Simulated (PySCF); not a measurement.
# CCSD(T)/STO-3G run of AlI (iodoaluminum)

What is the vertical ionisation energy of AlI (iodoaluminum) at CCSD(T)/STO-3G? 

The calculation is run with PySCF 2.14.0.

7 further runs of the same task are left out: 1 that didn't finish, 6 set aside as unsound or not needed.

**1. The structure to begin with**

The species is AlI (2 atoms), meant as a singlet with charge 0. SMILES: `[Al][I]`. The bond length is the measured one.

Bond lengths: Al1–I2 2.537 Å.

**2. The energy at CCSD(T)/STO-3G**

Input file input.py:

```python
from pyscf import gto, cc

mol = gto.Mole()
mol.atom = '''
Al       0.000000       0.000000       0.000000
I        0.000000       0.000000       2.537102
'''
mol.basis = 'sto-3g'
mol.max_memory = 1860
mol.spin = 0
mol.verbose = 3
mol.build()

calc0 = mol.RHF()
calc0.conv_tol = 1e-10
calc0.kernel()
if not calc0.converged:
    calc0 = calc0.newton().run(calc0.mo_coeff, calc0.mo_occ)

mycc = cc.CCSD(calc0, frozen=23)
mycc.kernel()
e_t = mycc.ccsd_t()
energy = mycc.e_tot + e_t
print('E = %.10f Eh' % energy)
```

Command:

```console
$ OMP_NUM_THREADS=1 python input.py
```

The program printed:

```text
converged SCF energy = -7089.74716022623
E(CCSD) = -7089.784820235053  E_corr = -0.03766000882379238
CCSD(T) correction = -0.00050204734557664
E = -7089.7853222824 Eh
```

Wall time 0.77 s (1 thread of Arm Neoverse V2, shared host); peak memory 0.12 GiB.

**3. The doublet cation, same level**

Input file run.py:

```python
from pyscf import gto, cc

system = gto.M(
    atom='''
Al     0.000000     0.000000     0.000000
I      0.000000     0.000000     4.794428
''',
    charge=1,
    max_memory=1860,
    spin=1,
    verbose=4,
    unit='bohr',
    basis='sto-3g',
)

calc0 = system.UHF()
calc0.conv_tol = 1e-10
calc0.kernel()
if not calc0.converged:
    calc0 = calc0.newton().run(calc0.mo_coeff, calc0.mo_occ)

mycc = cc.CCSD(calc0, frozen=23)
mycc.kernel()
e_t = mycc.ccsd_t()
e_final = mycc.e_tot + e_t
print('E(%s) = %.9f' % ('CCSD(T)', e_final))
```

Command:

```console
$ OMP_NUM_THREADS=1 python run.py
```

The program printed:

```text
PySCF version 2.14.0

[INPUT] num. atoms = 2
[INPUT] num. electrons = 65
[INPUT] charge = 1
[INPUT] spin (= nelec alpha-beta = 2S) = 1
[INPUT] symmetry False subgroup None
[INPUT] Mole.unit = bohr
[INPUT] Symbol           X                Y                Z      unit          X                Y                Z       unit  Magmom
[INPUT]  1 Al     0.000000000000   0.000000000000   0.000000000000 AA    0.000000000000   0.000000000000   0.000000000000 Bohr   0.0
[INPUT]  2 I      0.000000000000   0.000000000000   2.537102036997 AA    0.000000000000   0.000000000000   4.794428000000 Bohr   0.0

nuclear repulsion = 143.708488270134
number of shells = 16
number of NR pGTOs = 108
number of NR cGTOs = 36
basis = sto-3g
ecp = {}

[... 65 lines left out ...]
converged SCF energy = -7089.56823846888  <S^2> = 0.78600103  2S+1 = 2.0356827
[... 12 lines left out ...]
Init t2, MP2 energy = -0.0206227939983581
[... 13 lines left out ...]
UCCSD converged
[... 2 lines left out ...]
E(CCSD(T)) = -7089.604401982
```

Run time: 0.86 s. Hardware: 1 thread of Arm Neoverse V2, shared host; peak memory 0.12 GiB.

**4. Results**

At CCSD(T)/STO-3G, 23 core orbitals frozen:

| quantity | value |
| --- | --- |
| singlet AlI: total energy | -7089.78532 Eh |
| singlet AlI: dipole moment (Hartree–Fock density) | 5.42 D |
| singlet AlI: HOMO energy (Hartree–Fock orbitals) | -5.18 eV |
| singlet AlI: LUMO energy (Hartree–Fock orbitals) | 8.17 eV |
| singlet AlI: HOMO–LUMO gap (Hartree–Fock orbitals) | 13.35 eV |
| singlet AlI: correlation energy (23 core orbitals frozen) | -38.2 mEh |
| singlet AlI: (T) correction | -0.50 mEh |
| singlet AlI: T1 diagnostic | 0.005 |
| doublet cation: total energy | -7089.60440 Eh |
| doublet cation: HOMO energy (Hartree–Fock orbitals) (highest over α and β) | -13.13 eV |
| doublet cation: LUMO energy (Hartree–Fock orbitals) (lowest over α and β) | -4.55 eV |
| doublet cation: correlation energy (23 core orbitals frozen) | -36.2 mEh |
| doublet cation: (T) correction | -0.92 mEh |
| doublet cation: ⟨S²⟩ of the reference determinant | 0.786 |
| doublet cation: T1 diagnostic | 0.015 |
| vertical ionisation energy (to the doublet cation) | 4.923 eV |

What this shows: The vertical ionisation energy comes to 4.92 eV (475 kJ/mol). In a minimal basis such a difference can be off by several eV, whatever the method. The triples (singlet AlI) make up 1.3 % of the correlation energy. Relativity is left out (singlet AlI) although the molecule holds a heavy atom. The triples (doublet cation) make up 2.5 % of the correlation energy. Relativity is left out (doublet cation) although the molecule holds a heavy atom.
